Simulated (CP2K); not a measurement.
**VNH2SCl2 (SMILES [NH2][V](=[S])([Cl])[Cl]), step by step**

We compute a structure relaxation (PM6), then the harmonic vibrations of VNH2SCl2. 

The results are computed with CP2K 2026.2.

**1. Starting point**

The species is VNH2SCl2 (7 atoms), meant as a singlet with charge 0. As SMILES, `[NH2][V](=[S])([Cl])[Cl]`. All atoms were displaced at random from a relaxed shape. The run starts from this shape.

Bond lengths: N1–V2 2.064 Å, V2–S3 1.833 Å, V2–Cl4 2.293 Å, V2–Cl5 2.323 Å, N1–H6 1.061 Å, N1–H7 0.967 Å. Angles: N1–V2–S3 111.4°, N1–V2–Cl4 105.6°, N1–V2–Cl5 109.7°, S3–V2–Cl4 108.0°, S3–V2–Cl5 113.2°, Cl4–V2–Cl5 108.5°, V2–N1–H6 107.9°, V2–N1–H7 112.1°, H6–N1–H7 108.8°.

**2. A geometry optimisation at PM6 (run 1)**

molecule.inp

```
&force_eval
  method QUICKSTEP
  &dft
    &qs
      method PM6
      eps_default 1.0E-10
      &se
        &coulomb
          cutoff [angstrom] 50
          rc_range [angstrom] 0
        &end coulomb
        &exchange
          cutoff [angstrom] 50
          rc_range [angstrom] 0
        &end exchange
      &end se
    &end qs
    &poisson
      periodic NONE
      poisson_solver ANALYTIC
    &end poisson
    &scf
      scf_guess ATOMIC
      eps_scf 1.0E-07
      max_scf 100
      added_mos 2
      &diagonalization
        algorithm STANDARD
      &end diagonalization
      &mixing
        method DIRECT_P_MIXING
        alpha 0.4
      &end mixing
      &smear ON
        method FERMI_DIRAC
        electronic_temperature [K] 300
      &end smear
    &end scf
    # extra output
    &print
      &moments
        periodic F
        reference COM
        max_moment 1
      &end moments
      &mulliken OFF
      &end mulliken
      &hirshfeld OFF
      &end hirshfeld
    &end print
  &end dft
  &subsys
    # box in angstrom
    &cell
      abc 11.3 11.5 12.3
      periodic NONE
    &end cell
    &coord
      SCALED T
      N    0.43080637   0.61230835   0.60851427
      V    0.50207681   0.50292348   0.49272289
      S    0.64642389   0.44633652   0.53555224
      Cl   0.37344770   0.34925748   0.48007874
      Cl   0.50796327   0.59729574   0.32578419
      H    0.35357611   0.65074252   0.57501549
      H    0.40941310   0.57113600   0.67421581
    &end coord
  &end subsys
&end force_eval

# ionic moves
&motion
  &geo_opt
    optimizer BFGS
    max_iter 100
    max_force 1.0E-04
    rms_force 6.7E-05
  &end geo_opt
  # extra output
  &print
    &trajectory
      &each
        geo_opt 1
      &end each
    &end trajectory
    &forces ON
      &each
        geo_opt 1
      &end each
    &end forces
    &restart OFF
    &end restart
    &restart_history OFF
    &end restart_history
  &end print
&end motion

&global
  project_name molecule
  run_type GEO_OPT
  print_level LOW
&end global
```

Command:

```bash
$ OMP_NUM_THREADS=1 cp2k.psmp molecule.inp > molecule.out
```

What it wrote:

```text
CP2K| version string:                                       CP2K version 2026.2
 CP2K| Input file name                                              molecule.inp

 GLOBAL| Basis set file name                                           BASIS_SET
 GLOBAL| Potential file name                                           POTENTIAL
 GLOBAL| Coordinate file name                                      __STD_INPUT__
 GLOBAL| Method name                                                        CP2K
 GLOBAL| Project name                                                   molecule
 GLOBAL| Run type                                                        GEO_OPT
 GLOBAL| FFT library                                                       FFTW3
 GLOBAL| Diagonalization library                                       ScaLAPACK
 GLOBAL| Global print level                                                  LOW
 GLOBAL| Total number of message passing processes                             1
 GLOBAL| Number of threads for this process                                    1
 GLOBAL| CPU model name                                                  UNKNOWN

 GENERATE|  Preliminary Number of Bonds generated:                             0
 GENERATE|  Achieved consistency in connectivity generation.

                                   2008 - 2015

 SEMIEMPIRICAL|                             Coulomb Integral cutoff/taper values
 SEMIEMPIRICAL| Cutoff [a.u.]                                             94.486
 SEMIEMPIRICAL| Taper  [a.u.]                                             94.486
 SEMIEMPIRICAL| Range  [a.u.]                                              0.000

 SEMIEMPIRICAL|                            Exchange Integral cutoff/taper values
 SEMIEMPIRICAL| Cutoff [a.u.]                                             94.486
 SEMIEMPIRICAL| Taper  [a.u.]                                             94.486
 SEMIEMPIRICAL| Range  [a.u.]                                              0.000

 TOTAL NUMBERS AND MAXIMUM NUMBERS

  Total number of            - Atomic kinds:                                   5
                             - Atoms:                                          7
                             - Shell sets:                                    16
                             - Shells:                                        16
                             - Primitive Cartesian functions:                 96
                             - Cartesian basis functions:                     46
                             - Spherical basis functions:                     42

  Maximum angular momentum of the orbital basis functions:                     2

 SCF PARAMETERS         Density guess:                                    ATOMIC
                        --------------------------------------------------------
                        max_scf:                                             100
                        max_scf_history:                                       0
                        max_diis:                                              4
                        --------------------------------------------------------
                        eps_scf:                                        1.00E-07
                        eps_scf_history:                                0.00E+00
                        eps_diis:                                       1.00E-01
                        eps_eigval:                                     1.00E-05
                        --------------------------------------------------------
                        level_shift [a.u.]:                             0.000000
                        added MOs                                         2    0
                        --------------------------------------------------------
                        Mixing method:                           DIRECT_P_MIXING
                        --------------------------------------------------------
                        Smear method:                                FERMI_DIRAC
                        Electronic temperature [K]:                        300.0
                        Electronic temperature [a.u.]:                  9.50E-04
                        Accuracy threshold:                             1.00E-10
                        --------------------------------------------------------
                        No outer SCF

 BFGS| Use rational function optimization for step estimation:                NO
 BFGS| Use model Hessian for initial guess:                                  YES
 BFGS| Restart Hessian:                                                       NO
 BFGS| Trust radius:                                                       0.472

 *******************************************************************************
 ***                     STARTING GEOMETRY OPTIMIZATION                      ***
 ***                                   BFGS                                  ***
 *******************************************************************************

 Extrapolation method: initial_guess

 Number of electrons:                                                         32
 Number of occupied orbitals:                                                 16
 Number of molecular orbitals:                                                18

 Number of orbital functions:                                                 42
 Number of independent orbital functions:                                     42

 SCF WAVEFUNCTION OPTIMIZATION

[... 58 lines left out ...]
 SE_DIPOLE| Derivative [a.u.]       0.00000000       0.00000000       0.00000000
[... 72 lines left out ...]
 SE_DIPOLE| Derivative [a.u.]       0.00000000       0.00000000       0.00000000
[... 76 lines left out ...]
  *** SCF run converged in    25 steps ***
[... 34 lines left out ...]
 OPT| Maximum step size is converged                                          NO
[... 75 lines left out ...]
  Total energy [eV]:                                         -997.47789172889657
[... 32 lines left out ...]
 OPT| Convergence limit for maximum gradient                        0.0001000000
[... 66 lines left out ...]
 SE_DIPOLE| Moment [a.u.]           1.35488094      -1.17389082      -0.53707566
[... 31 lines left out ...]
 OPT| RMS gradient is converged                                               NO
[... 69 lines left out ...]
 OPT| Total energy [hartree]                                      -36.6598296146
[... 77 lines left out ...]
  Electronic entropic energy:                                  -0.00000000000000
[... 31 lines left out ...]
 OPT| Convergence limit for RMS step size                           0.0015000000
[... 64 lines left out ...]
  Heat of formation [kcal/mol]:                               -42.39013716053908
[... 30 lines left out ...]
 OPT| Maximum gradient is converged                                           NO
[... 69 lines left out ...]
 SE_DIPOLE| Moment [Debye]          3.04271525      -2.93254923      -1.30415876
[... 49 lines left out ...]
  Step     Update method      Time    Convergence         Total energy    Change
[... 56 lines left out ...]
 OPT| Convergence limit for maximum step size                       0.0030000000
[... 62 lines left out ...]
  Fermi energy:                                                -0.07025997621686
[... 31 lines left out ...]
 OPT| RMS step size is converged                                              NO
[... 73 lines left out ...]
 SE_DIPOLE| Dipole type                                             non-periodic
[... 31 lines left out ...]
 OPT| Convergence limit for RMS gradient                            0.0000670000
[... 61 lines left out ...]
 SE_DIPOLE| Derivative [a.u.]       0.00000000       0.00000000       0.00000000
[... 72 lines left out ...]
  *** SCF run converged in    21 steps ***
[... 34 lines left out ...]
 OPT| Maximum step size is converged                                          NO
[... 64 lines left out ...]
  Total energy [eV]:                                         -997.65844382559203
[... 32 lines left out ...]
 OPT| Convergence limit for maximum gradient                        0.0001000000
[... 62 lines left out ...]
 SE_DIPOLE| Moment [a.u.]           1.28156528      -1.03583949      -0.62473372
[... 31 lines left out ...]
 OPT| RMS gradient is converged                                               NO
[... 66 lines left out ...]
 OPT| Total energy [hartree]                                      -36.6635852385
[... 72 lines left out ...]
  Electronic entropic energy:                                  -0.00000000000000
[... 31 lines left out ...]
 OPT| Convergence limit for RMS step size                           0.0015000000
[... 64 lines left out ...]
  Heat of formation [kcal/mol]:                               -43.95666871347949
[... 30 lines left out ...]
 OPT| Maximum gradient is converged                                           NO
[... 62 lines left out ...]
 SE_DIPOLE| Moment [Debye]          3.25826097      -2.60515078      -1.63739513
[... 49 lines left out ...]
  Step     Update method      Time    Convergence         Total energy    Change
[... 56 lines left out ...]
 OPT| Convergence limit for maximum step size                       0.0030000000
[... 59 lines left out ...]
  Fermi energy:                                                -0.06918180618080
[... 31 lines left out ...]
 OPT| RMS step size is converged                                             YES
[... 60 lines left out ...]
 SE_DIPOLE| Dipole type                                             non-periodic
[... 31 lines left out ...]
 OPT| Convergence limit for RMS gradient                            0.0000670000
[... 57 lines left out ...]
 SE_DIPOLE| Derivative [a.u.]       0.00000000       0.00000000       0.00000000
[... 5 lines left out ...]
 OPT| Optimization method                                                   BFGS
 OPT| Total energy [hartree]                                      -36.6636825448
 OPT| Effective energy change [hartree]                            -0.0000002487
 OPT| Predicted energy change [hartree]                            -0.0000001848
 OPT| Scaling factor                                                0.0000000000
 OPT| Step size                                                     0.0023669191
 OPT| Trust radius                                                  0.4724315332
 OPT| Decrease in energy                                                     YES
 OPT| Used time [s]                                                        0.061
 OPT|
 OPT| Maximum step size                                             0.0023669191
 OPT| Convergence limit for maximum step size                       0.0030000000
 OPT| Maximum step size is converged                                         YES
 OPT|
 OPT| RMS step size                                                 0.0010688525
 OPT| Convergence limit for RMS step size                           0.0015000000
 OPT| RMS step size is converged                                             YES
 OPT|
 OPT| Maximum gradient                                              0.0000680759
 OPT| Convergence limit for maximum gradient                        0.0001000000
 OPT| Maximum gradient is converged                                          YES
 OPT|
 OPT| RMS gradient                                                  0.0000306402
 OPT| Convergence limit for RMS gradient                            0.0000670000
 OPT| RMS gradient is converged                                              YES
 OPT| **************************************************************************
 OPT| Estimated peak process memory after this step [MiB]                    140

 *******************************************************************************
 ***                    GEOMETRY OPTIMIZATION COMPLETED                      ***
 *******************************************************************************

 write_final_structure: Optimization converged, writing XYZ file gladly:
  molecule-FINAL-1_23.xyz

 write_final_structure: Optimization converged, writing CIF file gladly:
  molecule-FINAL-1_23.cif

 write_final_structure: Done!

                    Reevaluating energy at the minimum

 Extrapolation method: ASPC

 Number of electrons:                                                         32
 Number of occupied orbitals:                                                 16
 Number of molecular orbitals:                                                18

 Number of orbital functions:                                                 42
 Number of independent orbital functions:                                     42

 SCF WAVEFUNCTION OPTIMIZATION

  Step     Update method      Time    Convergence         Total energy    Change
  ------------------------------------------------------------------------------
     1 P_Mix/Diag. 0.40E+00    0.0     0.00028216       -36.6636821668 -3.67E+01
     2 P_Mix/Diag. 0.40E+00    0.0     0.00023023       -36.6636822595 -9.27E-08
     3 DIIS/Diag.  0.20E-04    0.0     0.00037654       -36.6636823353 -7.58E-08
     4 DIIS/Diag.  0.81E-05    0.0     0.00002333       -36.6636825420 -2.07E-07
     5 DIIS/Diag.  0.11E-04    0.0     0.00001496       -36.6636825390  3.08E-09
     6 DIIS/Diag.  0.92E-05    0.0     0.00006168       -36.6636825411 -2.14E-09
     7 DIIS/Diag.  0.71E-06    0.0     0.00000356       -36.6636825448 -3.68E-09
     8 DIIS/Diag.  0.46E-06    0.0     0.00000328       -36.6636825448 -1.76E-11
     9 DIIS/Diag.  0.34E-06    0.0     0.00000145       -36.6636825448 -1.02E-11
    10 DIIS/Diag.  0.27E-06    0.0     0.00000054       -36.6636825448 -2.80E-12
    11 DIIS/Diag.  0.24E-06    0.0     0.00000069       -36.6636825448 -6.11E-13
    12 DIIS/Diag.  0.19E-06    0.0     0.00000069       -36.6636825448 -6.25E-13
    13 DIIS/Diag.  0.21E-06    0.0     0.00000042       -36.6636825448  4.41E-13
    14 DIIS/Diag.  0.19E-06    0.0     0.00000024       -36.6636825448 -4.19E-13
    15 DIIS/Diag.  0.17E-06    0.0     0.00000018       -36.6636825448 -2.06E-13
    16 DIIS/Diag.  0.15E-06    0.0     0.00000009       -36.6636825448 -8.53E-14

  *** SCF run converged in    16 steps ***

  Core-core repulsion energy [eV]:                           1887.69383386001891
  Core Hamiltonian energy [eV]:                             -1571.01614123448803
  Two-electron integral energy [eV]:                        -2628.69446389418499
  Electronic energy [eV]:                                   -2885.36337318158076
  Electronic entropic energy:                                  -0.00000000000000
  Fermi energy:                                                -0.06919653535530

  Total energy [eV]:                                         -997.66953932156173

  Atomic reference energy [eV]:                               995.76302596977132
  Heat of formation [kcal/mol]:                               -43.96524582447414

 SE_DIPOLE| Dipole type                                             non-periodic
 SE_DIPOLE| Moment [a.u.]           1.28011452      -1.02226232      -0.64044505
 SE_DIPOLE| Moment [Debye]          3.25372625      -2.59833140      -1.62784879
 SE_DIPOLE| Derivative [a.u.]       0.00000000       0.00000000       0.00000000

 ENERGY| Total FORCE_EVAL ( QS ) energy [hartree]            -36.663682544803166

 MEMORY| Estimated peak process memory [MiB]                                 140

 -------------------------------------------------------------------------------
 -                                                                             -
 -                                T I M I N G                                  -
 -                                                                             -
 -------------------------------------------------------------------------------
 SUBROUTINE                       CALLS  ASD         SELF TIME        TOTAL TIME
                                MAXIMUM       AVERAGE  MAXIMUM  AVERAGE  MAXIMUM
 CP2K                                 1  1.0    0.004    0.004    1.875    1.875
 cp_geo_opt                           1  2.0    0.000    0.000    1.864    1.864
 geoopt_bfgs                          1  3.0    0.005    0.005    1.864    1.864
 cp_eval_at                          25  4.0    0.004    0.004    1.844    1.844
 qs_forces                           24  5.0    0.003    0.003    1.790    1.790
 qs_energies                         25  6.0    0.002    0.002    1.681    1.681
 scf_env_do_scf                      25  7.0    0.001    0.001    1.577    1.577
 scf_env_do_scf_inner_loop          583  8.0    0.045    0.045    1.575    1.575
 qs_scf_new_mos                     583  9.0    0.008    0.008    0.973    0.973
 rebuild_ks_matrix                  607  9.9    0.002    0.002    0.565    0.565
 build_se_fock_matrix               607 10.9    0.011    0.011    0.564    0.564
 calculate_dm_sparse                607 10.0    0.005    0.005    0.514    0.514
 cp_dbcsr_plus_fm_fm_t              607 11.0    0.009    0.009    0.506    0.506
 qs_ks_update_qs_env                583  9.0    0.003    0.003    0.481    0.481
 dbcsr_multiply_generic             607 12.0    0.025    0.025    0.375    0.375
 -------------------------------------------------------------------------------

 -------------------------------------------------------------------------------
```

Run time: 2.3 s. Hardware: 1 thread of Arm Neoverse N1, shared host; peak memory 0.14 GiB.

Step by step:

```tsv
step	energy from the first frame kept (eV)	largest force (eV/Å)
1	0.0000	2.0134
2	-0.2425	2.1298
3	-0.3265	0.9823
4	-0.3766	0.5776
5	-0.4133	0.4120
6	-0.4293	0.2730
7	-0.4498	0.3212
8	-0.4599	0.2441
9	-0.4677	0.2417
10	-0.4764	0.1554
11	-0.4844	0.2342
12	-0.4930	0.2287
13	-0.5009	0.2102
14	-0.5070	0.1776
15	-0.5121	0.1749
16	-0.5155	0.1465
17	-0.5170	0.0782
18	-0.5177	0.0236
19	-0.5180	0.0241
20	-0.5181	0.0118
21	-0.5181	0.0071
22	-0.5181	0.0069
23	-0.5181	0.0042
24	-0.5181	0.0042
```

After the run. Bond lengths: N1–V2 1.798 Å, V2–S3 2.096 Å, V2–Cl4 2.189 Å, V2–Cl5 2.189 Å, N1–H6 1.008 Å, N1–H7 1.003 Å. Angles: N1–V2–S3 106.4°, N1–V2–Cl4 106.8°, N1–V2–Cl5 106.8°, S3–V2–Cl4 115.0°, S3–V2–Cl5 114.8°, Cl4–V2–Cl5 106.5°, V2–N1–H6 121.3°, V2–N1–H7 128.5°, H6–N1–H7 110.2°.

[end of part 1 of 2]
